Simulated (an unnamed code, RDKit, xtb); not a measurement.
# Isomers of C5H7NOS, a sample narrowed down

A sample of isomers of C5H7NOS is drawn. Aim: find which of them has the lowest free energy at 298.15 K, then its properties. The sample is small against all isomers, and the most stable one of this formula need not be in it.

Plan: many cheap relaxations first (GFN2-xTB), then density-functional screening, relaxation at B3LYP/def2-SVP, vibrations (at GFN2-xTB) and a final energy. The numbers are computed, not measured.

### 1 Possible bonding patterns

Isomers were taken from a list of plausible structures; this is a sample, not all of them. That gives 14 candidates.

| label | SMILES | spin |
| --- | --- | --- |
| c047 | CCc1sncc1O | singlet |
| c093 | N=C[C@@H]1C=C[S@@](=O)C1 | singlet |
| c115 | O=[S@@]1CC[C@@]12C=NC2 | singlet |
| c389 | C=CO[C@H](C#N)SC | singlet |
| c429 | C=C(/N=C/C=O)SC | singlet |
| c445 | CSc1cocc1N | singlet |
| c455 | CSc1ncc(C)o1 | singlet |
| c509 | CSCc1cnco1 | singlet |
| c658 | N=CCCSC=C=O | singlet |
| c663 | OCCc1cnsc1 | singlet |
| c761 | C=C(C#N)[S@](=O)CC | singlet |
| c888 | C[C@H](O)C(=S)CC#N | singlet |
| c897 | COc1nscc1C | singlet |
| c977 | CSCc1ccno1 | singlet |

Candidates are built by distance geometry, with a force field where one applies, in up to four conformers (letters a to d).

### 2 First filter: tight binding

All 38 starts are relaxed the same way. One of them, c897a (taken from a list of plausible isomers, embedded by distance geometry and MMFF94), in full:

File start.xyz:

```xyz
15
c897a
C      0.953105     2.185014    -0.590565
C      1.789992     0.062478    -0.304041
C      2.511328    -1.974586     0.495163
C      2.299475    -1.177284    -0.642291
C      2.623803    -1.600675    -2.044614
N      1.561884     0.333799     1.032093
O      1.460982     1.025663    -1.187085
S      2.008630    -1.109675     1.839811
H     -0.012494     2.064555    -0.085265
H      0.735213     2.953083    -1.417333
H      1.676717     2.709903     0.067674
H      2.900381    -2.989596     0.552182
H      2.976896    -2.646952    -2.074578
H      3.378440    -0.954909    -2.474132
H      1.663493    -1.620787    -2.666672
```

Launch:

```
$ xtb start.xyz --gfn 2 --opt
```

The program printed (excerpt; [...] marks lines left out):

```text
* xtb version 6.7.1
[...]
          :  # basis functions                  45          :
[...]
          :  # electrons                        44          :
[...]
          :  Hamiltonian                  GFN2-xTB          :
[...]
          :  net charge                          0          :
          :  unpaired electrons                  0          :
[...]
   *** convergence criteria satisfied after 12 iterations ***
[...]
   *** GEOMETRY OPTIMIZATION CONVERGED AFTER 8 ITERATIONS ***
[...]
   *** convergence criteria satisfied after 3 iterations ***
[...]
         ::                     SUMMARY                     ::
         :::::::::::::::::::::::::::::::::::::::::::::::::::::
         :: total energy             -24.507833443989 Eh    ::
         :: gradient norm              0.000560020198 Eh/a0 ::
         :: HOMO-LUMO gap              3.480432189858 eV    ::
         ::.................................................::
         :: SCC energy               -24.790943460773 Eh    ::
         :: -> isotropic ES            0.024999770745 Eh    ::
         :: -> anisotropic ES         -0.000894483894 Eh    ::
         :: -> anisotropic XC          0.010571239502 Eh    ::
         :: -> dispersion             -0.011817879941 Eh    ::
         :: repulsion energy           0.283110016784 Eh    ::
         :: add. restraining           0.000000000000 Eh    ::
         :: total charge               0.000000000000 e     ::
         :::::::::::::::::::::::::::::::::::::::::::::::::::::
[...]
        22        2.0000           -0.3782973             -10.2940 (HOMO)
        23                         -0.2503938              -6.8136 (LUMO)
[...]
     #   Z          covCN         q      C6AA      α(0)
     1   6          3.663     0.033    20.280     6.460
     2   6          3.229     0.219    22.712     7.740
     3   6          2.962    -0.037    28.921     8.821
     4   6          3.163    -0.027    28.324     8.698
     5   6          3.754    -0.103    22.521     6.767
     6   7          1.844    -0.292    28.420     7.901
     7   8          1.705    -0.255    18.224     5.764
     8  16          2.463     0.076   138.004    19.772
     9   1          0.924     0.056     2.244     2.343
    10   1          0.925     0.064     2.152     2.294
    11   1          0.924     0.056     2.244     2.342
    12   1          0.927     0.051     2.307     2.375
    13   1          0.925     0.046     2.376     2.411
    14   1          0.925     0.056     2.244     2.343
[...]
molecular dipole:
                 x           y           z       tot (Debye)
 q only:        0.041      -0.020      -0.351
   full:        0.131      -0.164      -0.697       1.851
molecular quadrupole (traceless):
[...]
          | TOTAL ENERGY              -24.507833443989 Eh   |
          | GRADIENT NORM               0.000560020198 Eh/α |
          | HOMO-LUMO GAP               3.480432189858 eV   |
           -------------------------------------------------
[...]
```

### 3 The minima found

38 of the 38 relaxations converged. 38 distinct structures remain, the lowest 22 here:

| label | start | SMILES after | spin | energy (kcal/mol) |
| --- | --- | --- | --- | --- |
| c455a | drawn | CSc1ncc(C)o1 | singlet | 0.0 |
| c897a | drawn | COc1nscc1C | singlet | 1.8 |
| c455b | drawn | CSc1ncc(C)o1 | singlet | 2.3 |
| c047a | drawn | CCc1sncc1O | singlet | 6.5 |
| c047b | drawn | CCc1sncc1O | singlet | 6.6 |
| c509b | drawn | CSCc1cnco1 | singlet | 7.6 |
| c509a | drawn | CSCc1cnco1 | singlet | 7.9 |
| c663b | drawn | OCCc1cnsc1 | singlet | 14.2 |
| c663a | drawn | OCCc1cnsc1 | singlet | 14.3 |
| c663d | drawn | OCCc1cnsc1 | singlet | 15.2 |
| c663c | drawn | OCCc1cnsc1 | singlet | 15.9 |
| c445b | drawn | CSc1cocc1N | singlet | 17.1 |
| c445a | drawn | CSc1cocc1N | singlet | 17.4 |
| c977a | drawn | CSCc1ccno1 | singlet | 33.7 |
| c977b | drawn | CSCc1ccno1 | singlet | 34.7 |
| c888d | drawn | C[C@H](O)C(=S)CC#N | singlet | 43.0 |
| c888c | drawn | C[C@H](O)C(=S)CC#N | singlet | 44.0 |
| c888a | drawn | C[C@H](O)C(=S)CC#N | singlet | 44.8 |
| c888b | drawn | C[C@H](O)C(=S)CC#N | singlet | 45.7 |
| c093b | drawn | N=C[C@@H]1C=C[S@@](=O)C1 | singlet | 52.4 |
| c093d | drawn | N=C[C@@H]1C=C[S@@](=O)C1 | singlet | 52.6 |
| c093a | drawn | N=C[C@@H]1C=C[S@@](=O)C1 | singlet | 53.0 |

### 4 Screening with a density functional

A choice of the minima (the low ones first, few conformers of a pattern, up to a cap) and the lowest that fell apart get a single point at r2SCAN-D4/def2-SVP on the tight-binding geometry, and one at HF/STO-3G for comparison. The lowest singlets are also tried as triplets at the same geometry (label ending in t). Within 30 kcal/mol but not screened, among others: c663d, c663c. The first, c455a:

File input.yaml:

```yaml
basis:
  gaussian: {orbitals: def2-SVP}
crystal:
  periodic: [false, false, false]
  atoms:
    - {symbol: C, position_ang: [0.694295, 2.316295, 1.079066]}
    - {symbol: C, position_ang: [2.012654, 0.526178, -0.407031]}
    - {symbol: C, position_ang: [1.273575, -1.402733, -0.822268]}
    - {symbol: C, position_ang: [2.480437, -1.295472, -1.436257]}
    - {symbol: C, position_ang: [3.289363, -2.216041, -2.269189]}
    - {symbol: N, position_ang: [0.988151, -0.232463, -0.169590]}
    - {symbol: O, position_ang: [2.961070, -0.043011, -1.167292]}
    - {symbol: S, position_ang: [2.246025, 2.145719, 0.153318]}
    - {symbol: H, position_ang: [0.690829, 3.315987, 1.499724]}
    - {symbol: H, position_ang: [-0.138376, 2.178124, 0.398022]}
    - {symbol: H, position_ang: [0.666897, 1.565605, 1.861370]}
    - {symbol: H, position_ang: [0.588634, -2.223946, -0.796899]}
    - {symbol: H, position_ang: [3.459395, -1.784871, -3.254920]}
    - {symbol: H, position_ang: [2.766206, -3.161492, -2.375793]}
    - {symbol: H, position_ang: [4.260085, -2.390961, -1.806715]}
hamiltonian: {xc: r2scan, dispersion: d4}
scf: {lower_state_search: "off"}
```

Launch:

```
$ dft run input.yaml --threads 4 --pin off --max-ram 7830MiB --events-out events.jsonl --progress --plain --runs-dir runs
```

The program printed (excerpt; [...] marks lines left out):

```text
Warning: RAYON_NUM_THREADS=4 ignored (pool sized by the plan → 4); use --threads N
Functional definition: r2SCAN
  name "r2SCAN"
[...]
1716 factors; their error is unknown
[...]
mean field -19655.49139951 eV, -722.3259859612 hartree, gradient 7.5e-6 eV, S^2 0.000000; 0 other end points of the search recorded, 0 dependent functions left out
reference -19655.49141050 eV, -722.3259863651 hartree; 34, 34 occupied and 117, 117 virtual orbitals, 1716 factors
Total energy: -19655.59569471 eV, -722.3298187393 hartree
Checks for a lower state left out: stability, starts, cluster_reference, orbital_swaps, neighbouring_geometries, increment
```

Wall time 2 s (4 threads of Arm Neoverse V1, shared host); peak memory 0.2 GiB.

Relative energies in kcal/mol, each column from its lowest structure that stays in one piece:

| label | SMILES | spin | GFN2-xTB | HF/STO-3G | r2SCAN-D4/def2-SVP |
| --- | --- | --- | --- | --- | --- |
| c455a | CSc1ncc(C)o1 | singlet | 0.0 | 0.0 | 0.0 |
| c455b | CSc1ncc(C)o1 | singlet | 2.3 | 1.1 | 1.6 |
| c897a | COc1nscc1C | singlet | 1.8 | 13.6 | 3.2 |
| c047a | CCc1sncc1O | singlet | 6.5 | 22.4 | 4.5 |
| c047b | CCc1sncc1O | singlet | 6.6 | 22.7 | 4.7 |
| c509b | CSCc1cnco1 | singlet | 7.6 | 12.1 | 6.7 |
| c509a | CSCc1cnco1 | singlet | 7.9 | 12.0 | 7.3 |
| c663b | OCCc1cnsc1 | singlet | 14.2 | 28.2 | 8.9 |
| c663a | OCCc1cnsc1 | singlet | 14.3 | 28.8 | 9.3 |
| c445a | CSc1cocc1N | singlet | 17.4 | 26.7 | 10.5 |
| c445b | CSc1cocc1N | singlet | 17.1 | 27.2 | 13.6 |
| c455at | CSc1ncc(C)o1 | triplet | – | – | 89.3 |
| c897at | COc1nscc1C | triplet | – | – | 95.0 |

### 5 Relaxing the best candidates

6 candidates are relaxed at B3LYP/def2-SVP (chosen among the lowest in one piece, one conformer a pattern). The first, c455a:

input.yaml: that of step 4 with these lines changed.

```diff
@@ -10,3 +10,3 @@
     - {symbol: C, position_ang: [3.289363, -2.216041, -2.269189]}
-    - {symbol: N, position_ang: [0.988151, -0.232463, -0.169590]}
+    - {symbol: "N", position_ang: [0.988151, -0.232463, -0.169590]}
     - {symbol: O, position_ang: [2.961070, -0.043011, -1.167292]}
@@ -20,3 +20,4 @@
     - {symbol: H, position_ang: [4.260085, -2.390961, -1.806715]}
-hamiltonian: {xc: r2scan, dispersion: d4}
-scf: {lower_state_search: "off"}
+hamiltonian: {xc: {name: B3LYP}}
+scf: {lower_state_search: off}
+relax: {f_tol: 0.006}
```

Launch:

```
$ dft run input.yaml --threads 4 --pin off --max-ram 7830MiB --events-out events.jsonl --progress --plain --runs-dir runs
```

The program printed:

```text
Warning: RAYON_NUM_THREADS=4 ignored (pool sized by the plan → 4); use --threads N
The last accepted step is kept in runs//last_step.txt (removed where the run ends without a failure and the disk answers)
Functional definition: B3LYP
  name "B3LYP"
  parameter a0 = 0.2
  parameter ax = 0.72
  parameter ac = 0.81
  exchange = (1 - a0 - ax)*slater_x + ax*b88_x + a0*exact_x
  correlation = (1 - ac)*vwn_rpa_c + ac*lyp_c
these checks for a lower state are left out or cut short: stability, starts, cluster_reference, orbital_swaps, neighbouring_geometries, increment
1696 factors; integrals over basis functions are off by at most 2.9e-4 eV
mean field evaluation 1: about -19650.0854 eV, gradient 6.9e1 eV
mean field evaluation 2: about -19637.3932 eV, gradient 1.0e2 eV
mean field evaluation 4: about -19661.3809 eV, gradient 7.7e0 eV
mean field evaluation 8: about -19661.5638 eV, gradient 2.8e-1 eV
mean field evaluation 16: about -19661.5640 eV, gradient 7.2e-5 eV
mean field -19661.56397106 eV, -722.5491488498 hartree, gradient 7.8e-6 eV, S^2 0.000000; 0 other end points of the search recorded, 0 dependent functions left out
the calculation of the forces begins
reference -19661.56425533 eV, -722.5491592964 hartree; 34, 34 occupied and 117, 117 virtual orbitals, 1696 factors
relax step   1: F+E_penalty+E_count = -19661.56397106 eV  Δ(F+E_penalty+E_count) = +0.000e0 eV  max|allowed force component| = 7.054e-1 eV/Å  Δτ_max = 0.0000 Å  (17 SCF iters, accepted)
these checks for a lower state are left out or cut short: stability, starts, cluster_reference, orbital_swaps, neighbouring_geometries, increment
1696 factors; integrals over basis functions are off by at most 3.1e-4 eV
mean field -19661.62645009 eV, -722.5514449119 hartree, gradient 8.3e-7 eV, S^2 0.000000; 0 other end points of the search recorded, 0 dependent functions left out
the calculation of the forces begins
reference -19661.62673664 eV, -722.5514554424 hartree; 34, 34 occupied and 117, 117 virtual orbitals, 1696 factors
relax step   2: F+E_penalty+E_count = -19661.62645009 eV  Δ(F+E_penalty+E_count) = -6.248e-2 eV  max|allowed force component| = 3.865e-1 eV/Å  Δτ_max = 0.0606 Å  (22 SCF iters, accepted)
these checks for a lower state are left out or cut short: stability, starts, cluster_reference, orbital_swaps, neighbouring_geometries, increment
1696 factors; integrals over basis functions are off by at most 3.1e-4 eV
mean field evaluation 32: about -19661.6380 eV, gradient 2.5e-4 eV
mean field -19661.63798801 eV, -722.5518689226 hartree, gradient 8.4e-7 eV, S^2 0.000000; 0 other end points of the search recorded, 0 dependent functions left out
the calculation of the forces begins
reference -19661.63827576 eV, -722.5518794971 hartree; 34, 34 occupied and 117, 117 virtual orbitals, 1696 factors
relax step   3: F+E_penalty+E_count = -19661.63798801 eV  Δ(F+E_penalty+E_count) = -1.154e-2 eV  max|allowed force component| = 1.477e-1 eV/Å  Δτ_max = 0.0415 Å  (22 SCF iters, accepted)
[... 5 lines left out ...]
relax step   4: F+E_penalty+E_count = -19661.63870427 eV  Δ(F+E_penalty+E_count) = -7.163e-4 eV  max|allowed force component| = 2.636e-2 eV/Å  Δτ_max = 0.0090 Å  (15 SCF iters, accepted)
[... 5 lines left out ...]
relax step   5: F+E_penalty+E_count = -19661.63871890 eV  Δ(F+E_penalty+E_count) = -1.463e-5 eV  max|allowed force component| = 3.351e-2 eV/Å  Δτ_max = 0.0071 Å  (14 SCF iters, accepted)
[... 5 lines left out ...]
relax step   6: F+E_penalty+E_count = -19661.63878036 eV  Δ(F+E_penalty+E_count) = -6.146e-5 eV  max|allowed force component| = 1.460e-2 eV/Å  Δτ_max = 0.0045 Å  (14 SCF iters, accepted)
[... 5 lines left out ...]
relax step   7: F+E_penalty+E_count = -19661.63879096 eV  Δ(F+E_penalty+E_count) = -1.060e-5 eV  max|allowed force component| = 7.012e-3 eV/Å  Δτ_max = 0.0066 Å  (14 SCF iters, accepted)
these checks for a lower state are left out or cut short: stability, starts, cluster_reference, orbital_swaps, neighbouring_geometries, increment
1696 factors; integrals over basis functions are off by at most 3.1e-4 eV
mean field evaluation 64: about -19661.6388 eV, gradient 2.4e-6 eV
mean field -19661.63879649 eV, -722.5518986334 hartree, gradient 2.4e-6 eV, S^2 0.000000; 0 other end points of the search recorded, 0 dependent functions left out
the calculation of the forces begins
reference -19661.63908429 eV, -722.5519092101 hartree; 34, 34 occupied and 117, 117 virtual orbitals, 1696 factors
relax step   8: F+E_penalty+E_count = -19661.63879649 eV  Δ(F+E_penalty+E_count) = -5.528e-6 eV  max|allowed force component| = 1.606e-3 eV/Å  Δτ_max = 0.0037 Å  (13 SCF iters, accepted)
Total energy: -19661.63908429 eV, -722.5519092101 hartree
Atom 0 at     0.704939     2.375804     1.097665 Å, force    -0.000550     0.001606     0.000557 eV/Å
Atom 1 at     1.953433     0.489094    -0.390651 Å, force     0.001192     0.001161    -0.000279 eV/Å
Atom 2 at     1.252866    -1.460420    -0.832908 Å, force    -0.001129     0.000301    -0.001530 eV/Å
Atom 3 at     2.463258    -1.337083    -1.444197 Å, force     0.000060     0.000156     0.001466 eV/Å
Atom 4 at     3.319441    -2.211379    -2.284285 Å, force     0.000735     0.000130     0.000190 eV/Å
Atom 5 at     0.939199    -0.284648    -0.162925 Å, force     0.001593    -0.001513     0.001029 eV/Å
Atom 6 at     2.921574    -0.068035    -1.157279 Å, force    -0.000755    -0.000363    -0.001184 eV/Å
Atom 7 at     2.240265     2.133142     0.149041 Å, force    -0.000787    -0.001413     0.000088 eV/Å
Atom 8 at     0.758643     3.397299     1.498436 Å, force    -0.000130    -0.000099    -0.000107 eV/Å
Atom 9 at    -0.171712     2.269574     0.445283 Å, force     0.000011     0.000177    -0.000019 eV/Å
Atom 10 at     0.639927     1.649194     1.918190 Å, force     0.000327    -0.000380    -0.000409 eV/Å
Atom 11 at     0.584427    -2.319855    -0.830727 Å, force    -0.000630     0.000073     0.000149 eV/Å
Atom 12 at     3.500302    -1.766507    -3.277323 Å, force     0.000011     0.000214     0.000020 eV/Å
Atom 13 at     2.829702    -3.184858    -2.426919 Å, force    -0.000286     0.000254     0.000147 eV/Å
Atom 14 at     4.302977    -2.384406    -1.815853 Å, force     0.000339    -0.000302    -0.000117 eV/Å
Dipole moment:     0.019799    -0.141669    -0.070203 e Å
Checks for a lower state left out: stability, starts, cluster_reference, orbital_swaps, neighbouring_geometries, increment
```

It took 20 s on 4 threads of Arm Neoverse V1, shared host; peak memory 0.41 GiB.

Energy change by step (eV): 0.0000, -0.0625, -0.0740, -0.0747, -0.0747, -0.0748, -0.0748, -0.0748.

After the run. Bond lengths: C3–C4 1.362 Å, C4–C5 1.484 Å, C2–N6 1.296 Å, C3–N6 1.389 Å, C2–O7 1.355 Å, C4–O7 1.379 Å, C1–S8 1.821 Å, C2–S8 1.754 Å, C1–H9 1.099 Å, C1–H10 1.098 Å, C1–H11 1.098 Å, C3–H12 1.089 Å, C5–H13 1.103 Å, C5–H14 1.099 Å, C5–H15 1.103 Å. Some angles: C3–C4–C5 135.5°, C3–C4–O7 106.6°, C5–C4–O7 117.9°, C4–C3–N6 109.9°, C2–N6–C3 104.1°, N6–C2–O7 114.4°, N6–C2–S8 129.3°, O7–C2–S8 116.3°, C2–O7–C4 105.0°, C1–S8–C2 98.5°.

### 6 The relaxed candidates

| label | spin | r2SCAN-D4/def2-SVP (kcal/mol) | B3LYP/def2-SVP, relaxed (kcal/mol) | time |
| --- | --- | --- | --- | --- |
| c455a | singlet | 0.0 | 0.0 | 20 s |
| c897a | singlet | 3.2 | 4.2 | 18 s |
| c509b | singlet | 6.7 | 5.7 | 29 s |
| c047a | singlet | 4.5 | 6.3 | 52 s |
| c663b | singlet | 8.9 | 9.8 | 37 s |
| c445a | singlet | 10.5 | 11.5 | 22 s |

c455a: Bond lengths: C3–C4 1.362 Å, C4–C5 1.484 Å, C2–N6 1.296 Å, C3–N6 1.389 Å, C2–O7 1.355 Å, C4–O7 1.379 Å, C1–S8 1.821 Å, C2–S8 1.754 Å, C1–H9 1.099 Å, C1–H10 1.098 Å, C1–H11 1.098 Å, C3–H12 1.089 Å, C5–H13 1.103 Å, C5–H14 1.099 Å, C5–H15 1.103 Å. Some angles: C3–C4–C5 135.5°, C3–C4–O7 106.6°, C5–C4–O7 117.9°, C4–C3–N6 109.9°, C2–N6–C3 104.1°, N6–C2–O7 114.4°, N6–C2–S8 129.3°, O7–C2–S8 116.3°, C2–O7–C4 105.0°, C1–S8–C2 98.5°.

c897a: Bond lengths: C2–C4 1.446 Å, C3–C4 1.370 Å, C4–C5 1.499 Å, C2–N6 1.310 Å, C1–O7 1.421 Å, C2–O7 1.343 Å, C3–S8 1.730 Å, N6–S8 1.678 Å, C1–H9 1.102 Å, C1–H10 1.098 Å, C1–H11 1.102 Å, C3–H12 1.091 Å, C5–H13 1.099 Å, C5–H14 1.103 Å, C5–H15 1.103 Å. Some angles: C2–C4–C3 108.4°, C2–C4–C5 123.6°, C3–C4–C5 128.0°, C4–C2–N6 118.1°, C4–C2–O7 119.2°, N6–C2–O7 122.7°, C4–C3–S8 110.4°, C2–N6–S8 108.9°, C1–O7–C2 117.0°, C3–S8–N6 94.2°.

c509b: Bond lengths: C2–C3 1.483 Å, C3–C4 1.367 Å, C4–N6 1.385 Å, C5–N6 1.293 Å, C3–O7 1.368 Å, C5–O7 1.352 Å, C1–S8 1.820 Å, C2–S8 1.846 Å, C1–H9 1.101 Å, C1–H10 1.100 Å, C1–H11 1.101 Å, C2–H12 1.101 Å, C2–H13 1.101 Å, C4–H14 1.089 Å, C5–H15 1.089 Å. Some angles: C2–C3–C4 134.6°, C2–C3–O7 118.7°, C4–C3–O7 106.7°, C3–C2–S8 114.8°, C3–C4–N6 109.5°, C4–N6–C5 104.3°, N6–C5–O7 114.4°, C3–O7–C5 105.1°, C1–S8–C2 100.1°, C3–C2–H12 110.5°.

c047a: Bond lengths: C1–C2 1.537 Å, C2–C3 1.502 Å, C3–C5 1.381 Å, C4–C5 1.431 Å, C4–N6 1.315 Å, C5–O7 1.360 Å, C3–S8 1.734 Å, N6–S8 1.669 Å, C1–H9 1.101 Å, C1–H10 1.102 Å, C1–H11 1.101 Å, C2–H12 1.103 Å, C2–H13 1.103 Å, C4–H14 1.097 Å, O7–H15 0.966 Å. Some angles: C1–C2–C3 113.5°, C2–C3–C5 127.5°, C2–C3–S8 125.1°, C5–C3–S8 107.4°, C3–C5–C4 111.2°, C3–C5–O7 122.4°, C4–C5–O7 126.4°, C5–C4–N6 116.6°, C4–N6–S8 109.1°, C3–S8–N6 95.7°.

[end of part 1 of 2]
